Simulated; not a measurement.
# AlIn3Sb2: one candidate of a structure search

Aim: relax a trial structure of AlIn3Sb2 and see where it ends.

Program: an electronic-structure code. Level of theory: DFT PBE, scalar-relativistic, plane waves, PAW. These are calculated values, not measurements.

### 1 Starting point

The structure is hexagonal, space group P6/mmm (No. 191). Conventional cell: a = 6.612 Å, b = 6.612 Å, c = 3.885 Å, α = 90.00°, β = 90.00°, γ = 120.00°. Al (site symmetry 6/mmm) has 6 Sb at 3.82 Å and 12 In at 3.83 Å and 2 Al at 3.88 Å as nearest neighbours. In (site symmetry mmm) is surrounded by 4 Sb at 2.72 Å. Sb (site symmetry -6m2) has 6 In at 2.72 Å as nearest neighbours.

As a file:

```cif
data_structure
_symmetry_space_group_name_H-M 'P6/mmm'
_symmetry_Int_Tables_number 191
_cell_length_a 6.6120
_cell_length_b 6.6120
_cell_length_c 3.8849
_cell_angle_alpha 90.000
_cell_angle_beta 90.000
_cell_angle_gamma 120.000
_cell_volume 147.09
loop_
_atom_site_label
_atom_site_type_symbol
_atom_site_symmetry_multiplicity
_atom_site_Wyckoff_symbol
_atom_site_fract_x
_atom_site_fract_y
_atom_site_fract_z
_atom_site_occupancy
Al1 Al 1 a 0.00000 0.00000 0.00000 1
In1 In 3 g 0.50000 0.00000 0.50000 1
Sb1 Sb 2 c 0.33333 0.66667 0.00000 1
```

The cell is invented: species swapped into a database cell of ErB2Rh3 (P6/mmm, No. 191), with Al on the Er sites, Sb on the B sites and In on the Rh sites. The dimensions are guesses.

### 2 A first look at the guess

Contents of input.yaml:

```yaml
crystal:
  lattice:
    - [6.61201827, 0.0, 0.0]
    - [-3.30600914, 5.72617579, 0.0]
    - [0.0, 0.0, 3.88494524]
  atoms:
    - { symbol: Al, position: [0.0, 0.0, 0.0] }
    - { symbol: In, position: [0.5, 0.0, 0.5] }
    - { symbol: In, position: [0.5, 0.5, 0.5] }
    - { symbol: In, position: [0.0, 0.5, 0.5] }
    - { symbol: Sb, position: [0.33333333, 0.66666667, 0.0] }
    - { symbol: Sb, position: [0.66666667, 0.33333333, 0.0] }
basis:
  ecutwfc: 420
kpoints:
  mp_grid: { grid: [3, 3, 4] }
hamiltonian:
  xc: pbe
scf:
  occupations: { method: gaussian, width: 0.1 }
  lower_state_search: "off"
output:
  forces: true
  stress: true
  eigenvalues: true
```

Command:

```
> dft run input.yaml --threads 1 --pin off --max-ram 2560MiB --backend cpu --events-out ev --progress --plain --runs-dir out
```

The log of the run, shortened:

```text
Warning: RAYON_NUM_THREADS=1 ignored (pool sized by the plan → 1); use --threads N
[...]
Pseudopotentials: kind: paw
Pseudopotential: Al, paw, valence charge 3, recommended cutoff 420 eV (normal), Al.paw
Pseudopotential: In, paw, valence charge 13, recommended cutoff 420 eV (normal), In.paw
Pseudopotential: Sb, paw, valence charge 15, recommended cutoff 420 eV (normal), Sb.paw
Functional definition: PBE
[...]
Crystal: 6 atoms, lattice volume = 147.090 Å³
Basis set: ecut = 420 eV, 2857 PW (Γ), exchange–correlation on 90×90×54 points (8 copies of the dense FFT grid, shifted against one another)
Bands: 44, of which v1, the nominal top of the filled ones, is band 36 counted from 1 (35 counted from 0)
[...]
SCF converged after 6 iterations
Free energy (F): -30294.687519 eV
[...]
E sigma→0 (E₀):  -30294.678596 eV
Entropy (-TS):   -0.017846 eV (-2.974 meV/atom)
Fermi energy:    10.893102 eV
[...]
--- Forces (eV/Å), atoms counted from 1 ---
  atom   1  Al    -0.00000000    -0.00000000     0.00000000
  atom   2  In    -0.00000000     0.00000000     0.00000000
  atom   3  In    -0.00000000    -0.00000000     0.00000000
  atom   4  In    -0.00000000     0.00000000     0.00000000
  atom   5  Sb     0.00000000    -0.00000000     0.00000000
  atom   6  Sb     0.00000000     0.00000000     0.00000000
[...]
--- Stress (GPa, compression-positive) ---
       16.501896      -0.000000       0.000000
       -0.000000      16.501896       0.000000
        0.000000       0.000000      31.877117
  P = ⅓ Tr σ = 21.6270 GPa (216.270 kbar)
--- Band table (eV; the first three rows and the last of 9) ---
[...]
```

Run time: 4.2 s. Hardware: 1 thread of AMD EPYC 7R43 (Zen 3), shared host; peak memory 0.45 GiB.

From the probe: pressure 21.6 GPa, largest force 0.00 eV/Å, gap on this mesh none (metal). A cheap, loose relaxation comes first.

### 3 Coarse relaxation

input.yaml, as its differences from that of step 2:

```diff
@@ -25 +25,6 @@
   eigenvalues: true
+relax:
+  adjacent_minimum: "off"
+  f_tol: 0.04
+  max_steps: 70
+  cell: { stress_tol: 0.4 }
```

Command:

```
> dft run input.yaml --threads 1 --pin off --max-ram 2560MiB --backend cpu --events-out ev --progress --plain --runs-dir out
```

The log of the run:

```text
Warning: RAYON_NUM_THREADS=1 ignored (pool sized by the plan → 1); use --threads N
Engine: dft, x86_64-unknown-linux-gnu
Pseudopotentials: kind: paw
Pseudopotential: Al, paw, valence charge 3, recommended cutoff 420 eV (normal), Al.paw
Pseudopotential: In, paw, valence charge 13, recommended cutoff 420 eV (normal), In.paw
Pseudopotential: Sb, paw, valence charge 15, recommended cutoff 420 eV (normal), Sb.paw
Functional definition: PBE
  parameter kappa = 0.804
  parameter beta = 0.06672455060314922
  exchange = pbe_x(kappa = kappa, mu = beta*pi^2/3)
  correlation = pbe_c(beta = beta)
Crystal: 6 atoms, lattice volume = 147.090 Å³
Basis set: ecut = 420 eV, 2857 PW (Γ), exchange–correlation on 90×90×54 points (8 copies of the dense FFT grid, shifted against one another)
Bands: 44, of which v1, the nominal top of the filled ones, is band 36 counted from 1 (35 counted from 0)
Symmetry: 24 space group operations
Space group: P6/mmm (ITA 191), of the structure as read, at distance tolerance 5.3e-5 Å
k-points: 9 of 36
Non-local potential: Al, projectors of the file, l = 0: 2, l = 1: 2, l = 2: 1
Non-local potential: In, projectors of the file, l = 0: 2, l = 1: 2, l = 2: 2, l = 3: 2
Non-local potential: Sb, projectors of the file, l = 0: 2, l = 1: 2, l = 2: 2, l = 3: 2
PAW form: soft (Blöchl's): semilocal exchange-correlation on the pseudo side does not see the compensation charge
PAW one-centre angular grid: Al, 110 points (default); XC on 64 Gauss nodes
PAW one-centre angular grid: In, 590 points (default); XC on 64 Gauss nodes
PAW one-centre angular grid: Sb, 590 points (default); XC on 64 Gauss nodes
Initial density: superposition of atomic densities (neutral atoms: chi_scale 0, normalization atom), corrected by the library's trained network
Initial wavefunctions: pseudopotential atomic-orbital guess
Functional: x = pbe(κ = 0.804, μ = 0.2195149727645171), c = pbe(β = 0.06672455060314922)
SCF iter   1: F=—  HF=-30294.692830 eV  |F-HF|=—  |Δ(HF+E_count)|=         —  Δρ=2.66e-3  dr2=1.76e-2  ethr=1.77e-3  ⟨swp⟩=8.0  Hψ=1816  notcnv=0  defer=1
preconditioner: auto → Resta (q_TF=auto, 2.422 Å⁻¹)  ε∞=3.7  [insulator: Δε(μ)=0.124 eV  Ē_g=13.445 eV  σ=0.100 eV  W_gap=0.56  n_scr=32 (ndim 8)  ℏωp=22.1 eV  f_vac=0.000  D(μ)=3.42/eV (n_scr^D=26)  ε∞_Penn≈3.7]
SCF iter   2: F=—  HF=-30294.688681 eV  |F-HF|=—  |Δ(HF+E_count)|=   4.15e-3  Δρ=1.46e-3  dr2=4.98e-3  ethr=2.44e-5  ⟨swp⟩=2.1  Hψ=617  notcnv=0  defer=1
SCF iter   3: F=—  HF=-30294.687660 eV  |F-HF|=—  |Δ(HF+E_count)|=   1.02e-3  Δρ=4.74e-4  dr2=4.29e-4  ethr=6.92e-6  ⟨swp⟩=2.0  Hψ=481  notcnv=0  defer=1
SCF iter   4: F=—  HF=-30294.687518 eV  |F-HF|=—  |Δ(HF+E_count)|=   1.42e-4  Δρ=1.30e-4  dr2=3.37e-5  ethr=5.96e-7  ⟨swp⟩=2.0  Hψ=699  notcnv=0  defer=1
SCF iter   5: F=—  HF=-30294.687519 eV  |F-HF|=—  |Δ(HF+E_count)|=   1.11e-6  Δρ=3.04e-5  dr2=1.21e-6  ethr=4.68e-8  ⟨swp⟩=2.0  Hψ=706  notcnv=0  defer=1
SCF iter   6: F=-30294.687519 eV  HF=-30294.687519 eV  |F-HF|=3.29e-9  |Δ(HF+E_count)|=   1.72e-7  Δρ=5.53e-6  dr2=5.20e-8  ethr=1.39e-10  ⟨swp⟩=8.2  Hψ=2008  notcnv=0
SCF 1 converged in 6 iterations: F = -30294.687519 eV  dr2 = 5.20e-8
relax step   1: F+E_penalty+E_count = -30294.68751893 eV  Δ(F+E_penalty+E_count) = +0.000e0 eV  max|allowed force component| = 2.467e-17 eV/Å  Δτ_max = 0.0000 Å  P = +21.627 GPa  Ω = 147.090 Å³  (6 SCF iters, dr2 threshold 1.00e-7 eV, accepted)
Crystal: 6 atoms, lattice volume = 162.171 Å³
Basis set: ecut = 420 eV, 3205 PW (Γ), exchange–correlation on 90×90×54 points (8 copies of the dense FFT grid, shifted against one another)
Initial density: handed on by an earlier stage of this run
Initial wavefunctions: those handed on with the density
iter 1 solved again at ethr=3.83e-5 eV; its pass at ethr=3.10e-3 eV (dr2=2.76e-2 eV) is discarded
SCF iter   1: F=—  HF=-30296.448446 eV  |F-HF|=—  |Δ(HF+E_count)|=         —  Δρ=3.53e-3  dr2=2.80e-2  ethr=3.83e-5  ⟨swp⟩=1.8  Hψ=2262  notcnv=0
preconditioner: auto → Resta (q_TF=auto, 2.383 Å⁻¹)  ε∞=3.6  [insulator: Δε(μ)=0.393 eV  Ē_g=13.045 eV  σ=0.100 eV  W_gap=0.93  n_scr=32 (ndim 8)  ℏωp=21.0 eV  f_vac=0.000  D(μ)=1.56/eV (n_scr^D=6)  ε∞_Penn≈3.6]
SCF iter   2: F=—  HF=-30296.444545 eV  |F-HF|=—  |Δ(HF+E_count)|=   3.90e-3  Δρ=2.12e-3  dr2=6.34e-3  ethr=3.83e-5  ⟨swp⟩=1.9  Hψ=485  notcnv=0
SCF iter   3: F=—  HF=-30296.444526 eV  |F-HF|=—  |Δ(HF+E_count)|=   1.90e-5  Δρ=4.47e-4  dr2=3.01e-4  ethr=8.81e-6  ⟨swp⟩=2.0  Hψ=440  notcnv=0
SCF iter   4: F=—  HF=-30296.444565 eV  |F-HF|=—  |Δ(HF+E_count)|=   3.83e-5  Δρ=6.92e-5  dr2=8.36e-6  ethr=4.19e-7  ⟨swp⟩=2.2  Hψ=653  notcnv=0
SCF iter   5: F=—  HF=-30296.444568 eV  |F-HF|=—  |Δ(HF+E_count)|=   3.43e-6  Δρ=2.19e-5  dr2=6.41e-7  ethr=8.33e-10  ⟨swp⟩=8.3  Hψ=1855  notcnv=0
SCF iter   6: F=-30296.444568 eV  HF=-30296.444568 eV  |F-HF|=7.33e-9  |Δ(HF+E_count)|=   2.04e-7  Δρ=4.50e-6  dr2=3.11e-8  ethr=8.33e-10  ⟨swp⟩=4.4  Hψ=1340  notcnv=0
SCF 2 converged in 6 iterations: F = -30296.444568 eV  dr2 = 3.11e-8
relax step   2: F+E_penalty+E_count = -30296.44456832 eV  Δ(F+E_penalty+E_count) = -1.757e0 eV  max|allowed force component| = 2.043e-17 eV/Å  Δτ_max = 0.0000 Å  P = +11.735 GPa  Ω = 162.171 Å³  energy of the carried Pulay correction = -4.968e-3 eV  (6 SCF iters, dr2 threshold 6.00e-7 eV, accepted)
Crystal: 6 atoms, lattice volume = 173.398 Å³
Basis set: ecut = 420 eV, 3399 PW (Γ), exchange–correlation on 90×90×54 points (8 copies of the dense FFT grid, shifted against one another)
iter 1 solved again at ethr=5.97e-6 eV; its pass at ethr=3.10e-3 eV (dr2=4.30e-3 eV) is discarded
SCF iter   1: F=—  HF=-30297.279813 eV  |F-HF|=—  |Δ(HF+E_count)|=         —  Δρ=1.62e-3  dr2=4.36e-3  ethr=5.97e-6  ⟨swp⟩=2.0  Hψ=2413  notcnv=0
preconditioner: auto → Resta (q_TF=auto, 2.357 Å⁻¹)  ε∞=3.6  [insulator: Δε(μ)=0.152 eV  Ē_g=12.730 eV  σ=0.100 eV  W_gap=0.63  n_scr=44 (ndim 8)  ℏωp=20.3 eV  f_vac=0.000  D(μ)=0.86/eV (n_scr^D=0)  ε∞_Penn≈3.6]
SCF iter   2: F=—  HF=-30297.279690 eV  |F-HF|=—  |Δ(HF+E_count)|=   1.23e-4  Δρ=9.50e-4  dr2=1.34e-3  ethr=5.97e-6  ⟨swp⟩=1.9  Hψ=605  notcnv=0
SCF iter   3: F=—  HF=-30297.279824 eV  |F-HF|=—  |Δ(HF+E_count)|=   1.34e-4  Δρ=1.61e-4  dr2=5.43e-5  ethr=1.86e-6  ⟨swp⟩=2.1  Hψ=437  notcnv=0
SCF iter   4: F=—  HF=-30297.279796 eV  |F-HF|=—  |Δ(HF+E_count)|=   2.86e-5  Δρ=3.85e-5  dr2=4.12e-6  ethr=7.54e-8  ⟨swp⟩=2.1  Hψ=632  notcnv=0
SCF iter   5: F=-30297.279797 eV  HF=-30297.279797 eV  |F-HF|=2.53e-7  |Δ(HF+E_count)|=   1.15e-6  Δρ=1.01e-5  dr2=3.59e-7  ethr=8.33e-10  ⟨swp⟩=7.7  Hψ=1816  notcnv=0
the search or the solves at the SCF's close seem to have found levels that the self-consistency loop had missed (the run counts 1). By its estimate they hold under 1e-12 electrons; where the run keeps them, the occupations were computed again with them
SCF 3 converged in 5 iterations: F = -30297.279797 eV  dr2 = 3.59e-7
relax step   3: F+E_penalty+E_count = -30297.27979664 eV  Δ(F+E_penalty+E_count) = -8.352e-1 eV  max|allowed force component| = 2.313e-17 eV/Å  Δτ_max = 0.0000 Å  P = +6.007 GPa  Ω = 173.398 Å³  energy of the carried Pulay correction = -8.409e-3 eV  (5 SCF iters, dr2 threshold 6.00e-7 eV, accepted)
[... 11 lines left out ...]
relax step   4: F+E_penalty+E_count = -30297.66169491 eV  Δ(F+E_penalty+E_count) = -3.819e-1 eV  max|allowed force component| = 4.819e-17 eV/Å  Δτ_max = 0.0000 Å  P = +1.959 GPa  Ω = 184.768 Å³  energy of the carried Pulay correction = -1.167e-2 eV  (6 SCF iters, dr2 threshold 6.00e-7 eV, accepted)
[... 11 lines left out ...]
relax step   5: F+E_penalty+E_count = -30297.79411315 eV  Δ(F+E_penalty+E_count) = -1.324e-1 eV  max|allowed force component| = 3.084e-17 eV/Å  Δτ_max = 0.0000 Å  P = -0.524 GPa  Ω = 190.729 Å³  energy of the carried Pulay correction = -1.338e-2 eV  (6 SCF iters, dr2 threshold 6.00e-7 eV, accepted)
[... 9 lines left out ...]
relax step   6: F+E_penalty+E_count = -30297.80022215 eV  Δ(F+E_penalty+E_count) = -6.109e-3 eV  max|allowed force component| = 5.243e-17 eV/Å  Δτ_max = 0.0000 Å  P = -0.367 GPa  Ω = 189.002 Å³  energy of the carried Pulay correction = -1.295e-2 eV  (4 SCF iters, dr2 threshold 6.00e-7 eV, accepted)
[... 8 lines left out ...]
relax step   7: F+E_penalty+E_count = -30297.80255893 eV  Δ(F+E_penalty+E_count) = -2.337e-3 eV  max|allowed force component| = 7.247e-17 eV/Å  Δτ_max = 0.0000 Å  P = -0.026 GPa  Ω = 187.438 Å³  energy of the carried Pulay correction = -1.253e-2 eV  (3 SCF iters, dr2 threshold 5.17e-7 eV, accepted)
[... 10 lines left out ...]
relax step   8: F+E_penalty+E_count = -30297.86945630 eV  Δ(F+E_penalty+E_count) = -6.690e-2 eV  max|allowed force component| = 2.776e-17 eV/Å  Δτ_max = 0.0000 Å  P = +0.604 GPa  Ω = 187.438 Å³  stress off target by 1.65e0 GPa  SCF on the basis re-selected at this cell (its energy is not comparable with the rows above)  (5 SCF iters)
[... 10 lines left out ...]
relax step   9: F+E_penalty+E_count = -30297.88183277 eV  Δ(F+E_penalty+E_count) = -1.238e-2 eV  max|allowed force component| = 1.850e-17 eV/Å  Δτ_max = 0.0000 Å  P = +0.183 GPa  Ω = 188.379 Å³  energy of the carried Pulay correction = -1.948e-4 eV  (4 SCF iters, dr2 threshold 6.00e-7 eV, accepted)
iter 1 solved again at ethr=4.89e-7 eV; its pass at ethr=3.10e-3 eV (dr2=3.52e-4 eV) is discarded
SCF iter   1: F=—  HF=-30297.882062 eV  |F-HF|=—  |Δ(HF+E_count)|=         —  Δρ=1.98e-5  dr2=4.77e-7  ethr=4.89e-7  ⟨swp⟩=3.0  Hψ=2623  notcnv=0
eigensolver tolerance schedule: the retry pair's looser diagonalisation over-reported the residual by 737.22 of it (diagonalisation noise at 0.13 of the residual, at the tolerance the schedule requests for it); recorded, not acted on — ethr = c·dr2/N_el stays at c = 1.0e-1
preconditioner: auto → Resta (q_TF=auto, 2.324 Å⁻¹)  ε∞=3.5  [insulator: Δε(μ)=0.328 eV  Ē_g=12.359 eV  σ=0.100 eV  W_gap=0.91  n_scr=44 (ndim 8)  ℏωp=19.5 eV  f_vac=0.000  D(μ)=1.50/eV (n_scr^D=6)  ε∞_Penn≈3.5]
SCF iter   2: F=—  HF=-30297.882055 eV  |F-HF|=—  |Δ(HF+E_count)|=   7.51e-6  Δρ=1.10e-5  dr2=2.13e-7  ethr=6.62e-10  ⟨swp⟩=2.4  Hψ=694  notcnv=0
SCF iter   3: F=—  HF=-30297.882055 eV  |F-HF|=—  |Δ(HF+E_count)|=   1.95e-7  Δρ=2.72e-6  dr2=1.79e-8  ethr=2.96e-10  ⟨swp⟩=2.0  Hψ=475  notcnv=0
SCF iter   4: F=-30297.882055 eV  HF=-30297.882055 eV  |F-HF|=2.17e-9  |Δ(HF+E_count)|=  1.27e-10  Δρ=1.12e-6  dr2=1.65e-9  ethr=5.33e-12  ⟨swp⟩=7.8  Hψ=1652  notcnv=0
SCF 10 converged in 4 iterations: F = -30297.882055 eV  dr2 = 1.65e-9
relax step  10: F+E_penalty+E_count = -30297.88205498 eV  Δ(F+E_penalty+E_count) = -2.222e-4 eV  max|allowed force component| = 3.547e-17 eV/Å  Δτ_max = 0.0000 Å  P = +0.182 GPa  Ω = 188.379 Å³  stress off target by 3.94e-1 GPa  SCF on the basis re-selected at this cell (its energy is not comparable with the rows above)  (4 SCF iters)
basis re-selected at this cell: Δ(F+E_penalty+E_count) = -2.222e-4 eV, ΔP = -0.001 GPa vs the last step (what re-selecting the basis moved, of the pressure what is left beyond the Pulay correction that the steps carried, after the strain that the cell walked since its last selection, with what the two solves' SCF thresholds leave and, on support functions, any second-order correction that the steps lacked; it is no measure of the basis error at this ecutwfc). This SCF's stress stands 3.94e-1 GPa from its target on what of the cell is left free (relax.cell.stress_tol is 4.00e-1 GPa) and its largest allowed force component is 3.55e-17 eV/Å (relax.f_tol is 4.00e-2 eV/Å): within both
SCF converged after 4 iterations
Free energy (F): -30297.882055 eV
Harris-Foulkes:  -30297.882055 eV  (|F-HF|=2.17e-9)
Internal energy: -30297.874545 eV  (E = F + TS)
E sigma→0 (E₀):  -30297.878300 eV
Entropy (-TS):   -0.007510 eV (-1.252 meV/atom)
Fermi energy:    7.432871 eV
--- Per-component energies (eV) ---
  E_band       = -566.740380
  E_kinetic    = 1152.883115
  E_local      = -8473.724234  (includes V_loc(G=0)·N_el)
  E_nonlocal   = 1834.762846
  E_hartree    = 3662.423844
  E_xc         = -959.687762
  E_vxc        = -514.833387  (∫ρ·V_xc dr)
  E_paw        = -22075.080276  (= ΣΔE_a)
  E_vpaw       = -1890.676715  (= ΣTr[D̂ρ^β])
  E_aug_tail   = 0.000072  (compensation charges beyond the density's cutoff)
  E_ewald      = -5439.452151
  E_smearing   = -0.007510  (= −TS)
  E_closure    = -0.000000  (closes the sum)
  Σ components = -30297.882055   (vs F -30297.882055, Δ=0.00e0)
--- Forces (eV/Å), atoms counted from 1 ---
  atom   1  Al     0.00000000    -0.00000000     0.00000000
  atom   2  In     0.00000000     0.00000000     0.00000000
  atom   3  In     0.00000000     0.00000000     0.00000000
  atom   4  In     0.00000000     0.00000000     0.00000000
  atom   5  Sb    -0.00000000    -0.00000000     0.00000000
  atom   6  Sb     0.00000000     0.00000000     0.00000000
  max |Σ_I F_I| component: 9.25e-18 eV/Å
--- Stress (GPa, compression-positive) ---
        0.076762       0.000000       0.000000
        0.000000       0.076762       0.000000
        0.000000       0.000000       0.393840
  P = ⅓ Tr σ = 0.1825 GPa (1.825 kbar)
--- Band table (eV; the first three rows and the last of 9) ---
  k-point 0: bands = ["-21.4263", "-21.4209", "-21.4113", "-21.4113", "-21.4096", "-21.4096", "-21.3592", "-21.3592", "-21.3537", "-21.3537", "-7.2085", "-7.1667", "-7.1504", "-7.1504", "-7.1038", "-7.0345", "-7.0345", "-7.0082", "-7.0082", "-6.9606", "-6.9606", "-6.9581", "-6.8955", "-6.8955", "-6.8407", "-3.2363", "-1.5245", "2.4125", "2.4125", "3.3587", "4.3207", "4.3829", "4.8247", "4.8247", "7.1257", "7.6702", "9.2727", "9.2727", "9.6934", "9.6934", "9.8568", "9.8568", "9.9503", "10.7383"]
  k-point 1: bands = ["-21.4251", "-21.4202", "-21.4120", "-21.4120", "-21.4092", "-21.4092", "-21.3591", "-21.3591", "-21.3538", "-21.3538", "-7.2063", "-7.2056", "-7.1496", "-7.1496", "-7.0784", "-7.0440", "-7.0440", "-6.9994", "-6.9994", "-6.9641", "-6.9641", "-6.9598", "-6.8890", "-6.8890", "-6.8407", "-2.9108", "-1.1310", "1.2580", "2.8474", "2.8474", "3.7320", "4.3916", "5.2960", "5.2960", "6.4325", "6.4325", "7.9516", "8.7172", "8.7974", "8.7974", "10.1466", "10.1466", "11.1639", "13.1463"]
  k-point 2: bands = ["-21.4239", "-21.4195", "-21.4126", "-21.4126", "-21.4090", "-21.4090", "-21.3589", "-21.3589", "-21.3538", "-21.3538", "-7.2429", "-7.2050", "-7.1489", "-7.1489", "-7.0537", "-7.0537", "-7.0527", "-6.9916", "-6.9916", "-6.9674", "-6.9674", "-6.9614", "-6.8816", "-6.8816", "-6.8406", "-2.3705", "-0.5964", "-0.1886", "3.0022", "3.9583", "4.1094", "4.1094", "4.2503", "4.2503", "6.4083", "6.4083", "6.9835", "6.9835", "7.6669", "10.6042", "10.6042", "11.6338", "12.3429", "13.5844"]
  k-point 8: bands = ["-21.4218", "-21.4218", "-21.4128", "-21.4108", "-21.4108", "-21.4088", "-21.3614", "-21.3562", "-21.3562", "-21.3513", "-7.1329", "-7.1329", "-7.1107", "-7.0790", "-7.0790", "-7.0338", "-7.0338", "-7.0192", "-7.0033", "-6.9958", "-6.9869", "-6.9869", "-6.9504", "-6.9504", "-6.9143", "-1.6036", "-1.6036", "0.7776", "0.7776", "2.8630", "3.4237", "5.2626", "5.6010", "5.6010", "6.9109", "6.9109", "7.1800", "8.2336", "9.8843", "9.8843", "10.6950", "10.6950", "11.2401", "11.3316"]
--- Relaxed structure (8 steps of the walk, 8 accepted, 2 SCFs on fresh bases) ---
  F+E_penalty+E_count = -30297.88205498 eV   max|allowed force component| = 3.547e-17 eV/Å   (the final SCF, on the basis selected at the relaxed cell)
  cell:  # Å, volume = 188.3789 Å³
    - [6.798115453580803, 2.9679996506614876e-9, 0.0]
    - [-3.3990577293607647, 5.887340679176547, 0.0]
    - [0.0, 0.0, 4.70678639107471]
  atoms:
    - { symbol: Al, position: [2.988912908107224e-35, -2.902082235385091e-35, 0.0] }
    - { symbol: In, position: [0.5, 0.0, 0.5] }
    - { symbol: In, position: [0.5, 0.49999999999999994, 0.5] }
    - { symbol: In, position: [0.0, 0.5, 0.5] }
    - { symbol: Sb, position: [0.3333333333333333, 0.6666666666666666, 0.0] }
    - { symbol: Sb, position: [0.6666666666666666, 0.33333333333333326, 0.0] }
```

It took 51 s on 1 thread of AMD EPYC 7R43 (Zen 3), shared host; peak memory 0.52 GiB.

Relaxation path:

| step | E - E(step 1) (eV/cell) | largest force component (eV/Å) | pressure (GPa) | volume (Å³) |
| --- | --- | --- | --- | --- |
| 1 | 0.0000 | 0.0000 | 21.63 | 147.09 |
| 2 | -1.7570 | 0.0000 | 11.73 | 162.17 |
| 3 | -2.5923 | 0.0000 | 6.01 | 173.40 |
| 4 | -2.9742 | 0.0000 | 1.96 | 184.77 |
| 5 | -3.1066 | 0.0000 | -0.52 | 190.73 |
| 6 | -3.1127 | 0.0000 | -0.37 | 189.00 |
| 7 | -3.1150 | 0.0000 | -0.03 | 187.44 |
| 8 | -3.1819 | 0.0000 | 0.60 | 187.44 |
| 9 | -3.1943 | 0.0000 | 0.18 | 188.38 |
| 10 | -3.1945 | 0.0000 | 0.18 | 188.38 |

Step 1 is the start. Steps 8, 10 each repeat the geometry before them on a plane-wave basis chosen anew, so the energy can jump there without any move.

|  | before | after | change |
| --- | --- | --- | --- |
| a (Å) | 6.612 | 6.798 | +2.8 % |
| b (Å) | 6.612 | 6.798 | +2.8 % |
| c (Å) | 3.885 | 4.707 | +21.2 % |
| volume (Å³/atom) | 24.52 | 31.40 | +28.1 % |
| shortest distance (Å) | 2.723 | 3.064 | +12.5 % |
| space group (0.01 Å) | P6/mmm | P6/mmm | same |

Forces and stress were held to the start's 24 operations: a distortion of lower symmetry was not tested.

(Part 1 of 3 ends here.)
